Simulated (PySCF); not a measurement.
# RhSBr: quintet, from a bent start

Program: PySCF 2.14.0. Level of theory: B3LYP, basis Rh def2-SVP with ECP28, S def2-SVP, Br def2-SVP, scalar-relativistic core potentials, no spin–orbit coupling, density fitting. These are calculated values, not measurements.

**1. The starting structure**

3 atoms, charge 0, spin multiplicity 5.

Bond lengths: Rh1–S2 2.040 Å, Rh1–Br3 2.390 Å. Angles: S2–Rh1–Br3 110.0°.

```xyz
3
charge 0 multiplicity 5
Rh    0.0000    0.0000    0.0000
S    -1.6711    0.0000    1.1701
Br    1.9578    0.0000    1.3708
```

**2. First SCF at the start**

One driver script runs all steps and calls PySCF; scf.py shows how it sets up the SCF of each step. The optimiser is the driver's own. After this first run the driver tries any further starts and a stability analysis.

Contents of scf.py:

```python
from pyscf import gto, scf, dft
mol = gto.M(atom='''
Rh     0.000000     0.000000     0.000000
S     -1.671100     0.000000     1.170100
Br     1.957800     0.000000     1.370800''',
    basis={'Rh': 'def2-SVP', 'S': 'def2-SVP', 'Br': 'def2-SVP'},
    ecp={'Rh': 'def2-SVP'},
    charge=0, spin=4)
mf = dft.UKS(mol, xc='B3LYP')
mf.grids.atom_grid = (50, 194)
aux = {'Rh': 'def2-universal-JKFIT', 'S': 'def2-universal-JKFIT', 'Br': 'def2-universal-JKFIT'}
mf = mf.density_fit(auxbasis=aux)
mf.conv_tol = 1e-08
mf.diis_space = 10
mf.max_cycle = 60
mf.init_guess = 'minao'
mf.verbose = 4
mf.kernel()
```

Run with:

```bash
$ OMP_NUM_THREADS=2 python axn.py task.json out
```

**Question.** How long does this step take on 2 threads of Arm Neoverse V1, shared host?

About 16 s, with a peak of 0.36 GiB.
